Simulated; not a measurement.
# Rb: one candidate of a structure search, part 3 of 3

The task: take a trial cell of Rb to zero force and stress.

DFT PBE, scalar-relativistic, plane waves, PAW. Earlier steps stand in the parts before.

## 4. Full relaxation

The end of the coarse run is the new start.

input.yaml reads:

```yaml
crystal:
  lattice:
    - [6.6187430537, 0.4171057084, 0.0]
    - [-0.9848594331, 6.5583373412, 0.0]
    - [0.0, 0.0, 23.8]
  atoms:
    - { symbol: Rb, position: [0.7452142914, 0.2547857086, 0.2941176471] }
    - { symbol: Rb, position: [0.2547857086, 0.7452142914, 0.2941176471] }
  periodic: [true, true, false]
basis:
  ecutwfc: 420
kpoints:
  mp_grid: { grid: [8, 8, 1] }
hamiltonian:
  xc: pbe
scf:
  occupations: { method: gaussian, width: 0.1 }
output:
  forces: true
  stress: true
  eigenvalues: true
  write_density: true
  write_potential: true
  elf: true
  volumetric_format: npy
relax:
  adjacent_minimum: "off"
  f_tol: 0.01
  max_steps: 80
  cell: { stress_2d_tol: 0.02 }
```

Launch:

```bash
> dft run input.yaml --threads 1 --pin off --max-ram 2560MiB --backend cpu --events-out ev --progress --plain --runs-dir out
```

The log of the run (excerpt; [...] marks lines left out):

```text
Warning: RAYON_NUM_THREADS=1 ignored (pool sized by the plan → 1); use --threads N
[...]
Pseudopotentials: kind: paw
Pseudopotential: Rb, paw, valence charge 9, recommended cutoff 420 eV (normal), Rb.paw
Functional definition: PBE
[...]
Crystal: 2 atoms, lattice volume = 1042.886 Å³
Basis set: ecut = 420 eV, 20329 PW (Γ), exchange–correlation on 90×90×320 points (8 copies of the dense FFT grid, shifted against one another)
[...]
  F+E_penalty+E_count = -6534.20927926 eV   max|allowed force component| = 1.233e-4 eV/Å   (the final SCF, on the basis selected at the relaxed cell)
  cell:  # Å, volume = 1025.1318 Å³
    - [6.526364861310436, 0.6923406947692766, -7.125111002326159e-138]
    - [-0.6963488828094648, 6.525938413285187, 6.789955208523594e-137]
    - [-4.076324633122592e-137, 2.4028396070229153e-136, 23.8]
  atoms:
    - { symbol: Rb, position: [0.7499776756886587, 0.2500223243113413, 0.2941176471] }
    - { symbol: Rb, position: [0.2500223243113413, 0.7499776756886587, 0.2941176471] }
```

Run time: 5 min. Hardware: 1 thread of Arm Neoverse N1, shared host; peak memory 0.88 GiB.

Relaxation path:

```
step  energy from step 1 (eV/cell)  largest force component (eV/Å)  area (Å²)
   1                        0.0000                          0.0166     43.819
   2                       -0.0015                          0.0157     43.795
   3                       -0.0125                          0.0029     43.448
   4                       -0.0160                          0.0126     43.046
   5                       -0.0162                          0.0063     43.076
   6                       -0.0163                          0.0001     43.073
   7                       -0.0163                          0.0001     43.073
```

Step 1 is the start. The plane-wave basis is chosen anew at step 7, where the geometry repeats and the energy can jump.

```
                                               before            after
                                 a (Å)          6.632            6.563
                                 b (Å)          6.632            6.563
                                 γ (°)           94.9             90.0
                        area (Å²/atom)          21.91            21.54
thickness between outermost nuclei (Å)           0.00             0.00
                 shortest distance (Å)          4.484            4.639
                           layer group  cmmm (No. 47)  p4/mmm (No. 61)
```

Density in a lattice plane of the grid's cell (edges 6.56 and 6.56 Å, at 0.294 of the third edge), which holds Rb.

Ten even steps from ' ' (0.01 e/Å³) to '@' (2.07 e/Å³):
```
                                                
        ..::--::..                              
      ::++##%%##++::                            
    ..==%%@@%%@@%%==..                          
    ..++@@%%++%%@@++..                          
    ..==%%@@@@@@%%==..                          
      ::++##%%##++::                            
        ..::--::..                              
                                                
                                                
                                                
                                ..::--::..      
                              ::++##%%##++::    
                            ..==%%@@@@@@%%==..  
                            ..++@@%%++%%@@++..  
                            ..==%%@@%%@@%%==..  
                              ::++##%%##++::    
                                ..::--::..      
                                                
                                                
```
Columns run along the first of these edges and rows up along the second, over one cell in 24 and 20 even steps from the bottom left corner. Atoms in the plane (fractional): Rb at (0.75, 0.25), Rb at (0.25, 0.75).

ELF in the same plane.

Values, 12 rows by 12 columns:
```
0.08 0.15 0.59 0.75 0.60 0.15 0.09 0.30 0.25 0.19 0.26 0.31
0.06 0.59 0.87 0.75 0.87 0.58 0.07 0.25 0.65 0.68 0.64 0.26
0.09 0.75 0.75 0.02 0.80 0.75 0.10 0.19 0.69 0.77 0.68 0.19
0.06 0.60 0.87 0.80 0.88 0.59 0.07 0.25 0.66 0.69 0.65 0.25
0.08 0.15 0.58 0.75 0.59 0.15 0.09 0.31 0.25 0.19 0.25 0.30
0.18 0.09 0.07 0.10 0.07 0.09 0.18 0.09 0.07 0.10 0.07 0.09
0.08 0.30 0.25 0.19 0.25 0.31 0.09 0.15 0.59 0.75 0.58 0.15
0.06 0.25 0.65 0.69 0.66 0.25 0.07 0.59 0.88 0.80 0.87 0.60
0.09 0.19 0.68 0.77 0.69 0.19 0.10 0.75 0.80 0.02 0.75 0.75
0.06 0.26 0.64 0.68 0.65 0.25 0.07 0.58 0.87 0.75 0.87 0.59
0.08 0.31 0.26 0.19 0.25 0.30 0.09 0.15 0.60 0.75 0.59 0.15
0.19 0.08 0.06 0.09 0.06 0.08 0.18 0.08 0.06 0.09 0.06 0.08
```
Columns run along the first of these edges and rows up along the second, over one cell in 12 and 12 even steps from the bottom left corner. Atoms in the plane (fractional): Rb at (0.75, 0.25), Rb at (0.25, 0.75).

Both are smooth fields of the valence electrons: close to the nuclei they are not physical.

## 5. Outcome

The summary covers parts 1 to 3. Changes of volume or cell count from the first structure of part 1.

```
                              quantity                                value
symmetry at the end (tolerance 0.05 Å)          layer group p4/mmm (No. 61)
                          relaxed cell  a = 6.563 Å, b = 6.563 Å, γ = 90.0°
                                  area                        21.54 Å²/atom
    thickness between outermost nuclei                               0.00 Å
        energy over the standard state                        +0.25 eV/atom
                       gap on the mesh                         none (metal)
```

**Reading.** The symmetry goes from layer group cmmm (No. 47) to layer group p4/mmm (No. 61) (read at 0.05 Å; 0.001 Å gives pmmm (No. 37)), and the area per atom grows by 10.1 % from the first guess. It lies above the element's standard state, so it is metastable at best. No finished test with a distortion of lower symmetry is shown, so the end may be a saddle point.
